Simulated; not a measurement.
**MoH3: what a guessed cell relaxes into**

The task: take a trial cell of MoH3 to zero force and stress.

Computed with an electronic-structure code (DFT PBE, scalar-relativistic, plane waves, PAW, unless a step's input says otherwise).

**1. The system as given**

It takes space group P-3m1 (No. 164, trigonal). Conventional cell: a = 3.689 Å, b = 3.689 Å, c = 3.754 Å, α = 90.00°, β = 90.00°, γ = 120.00°. Around H (site symmetry 3m) lie 6 H at 2.19 to 2.37 Å. Around H (site symmetry -3m) lie 2 Mo at 1.88 Å. Mo (site symmetry -3m) has 2 H at 1.88 Å in its first shell of neighbours.

Structure file:

```xyz
4
Lattice="3.6890 0.0000 0.0000 -1.8445 3.1947 0.0000 0.0000 0.0000 3.7536" Properties=species:S:1:pos:R:3 pbc="T T T"
H     0.0000    2.1298    2.4013
H     1.8445    1.0649    1.3523
H     0.0000    0.0000    1.8768
Mo    0.0000    0.0000    0.0000
```

Recipe of the guess: random cell by space group and Wyckoff sites (P-3m1, No. 164). Lengths come from tabulated atomic sizes and are only a guess.

**2. The guess as it stands, on a coarse mesh**

The input, input.yaml:

```yaml
crystal:
  lattice:
    - [3.68897488, 0.0, 0.0]
    - [-1.84448744, 3.19474596, 0.0]
    - [0.0, 0.0, 3.75356451]
  atoms:
    - { symbol: H, position: [0.33333333, 0.66666667, 0.63973878] }
    - { symbol: H, position: [0.66666667, 0.33333333, 0.36026122] }
    - { symbol: H, position: [0.0, 0.0, 0.5] }
    - { symbol: Mo, position: [0.0, 0.0, 0.0] }
basis:
  ecutwfc: 420
kpoints:
  mp_grid: { grid: [6, 6, 4] }
hamiltonian:
  xc: pbe
scf:
  occupations: { method: gaussian, width: 0.1 }
  lower_state_search: "off"
output:
  forces: true
  stress: true
  eigenvalues: true
```

On the command line:

```
$ dft run input.yaml --threads 1 --pin off --max-ram 2560MiB --backend cpu --events-out ev --progress --plain --runs-dir out
```

What it wrote, shortened:

```text
[...]
SCF converged after 6 iterations
Free energy (F): -4998.554767 eV
[...]
E sigma→0 (E₀):  -4998.541495 eV
Entropy (-TS):   -0.026544 eV (-6.636 meV/atom)
Fermi energy:    5.864380 eV
[...]
--- Forces (eV/Å), atoms counted from 1 ---
  atom   1  H      0.00000000     0.00000000     1.80038272
  atom   2  H     -0.00000000    -0.00000000    -1.80038272
  atom   3  H      0.00000000    -0.00000000     0.00000000
  atom   4  Mo     0.00000000    -0.00000000     0.00000000
[...]
--- Stress (GPa, compression-positive) ---
      -30.673168      -0.000000      -0.000000
       -0.000000     -30.673168       0.000000
       -0.000000      -0.000000     -24.196397
  P = ⅓ Tr σ = -28.5142 GPa (-285.142 kbar)
--- Band table (eV; the first three rows and the last of 24) ---
  k-point 0: bands = ["-55.4825", "-29.5109", "-29.4178", "-29.4178", "-1.7800", "2.4089", "5.5247", "5.5247", "6.5104", "6.5104", "6.5616", "10.6464", "14.0483"]
[...]
```

Wall time 0.6 s (1 thread of AMD EPYC 9R14 (Zen 4), shared host); peak memory 0.34 GiB.

Read-out: pressure -28.5 GPa, largest force 1.80 eV/Å, gap on this mesh none (metal). A guess like this is first relaxed loosely on the coarse mesh.

[end of part 1 of 4]
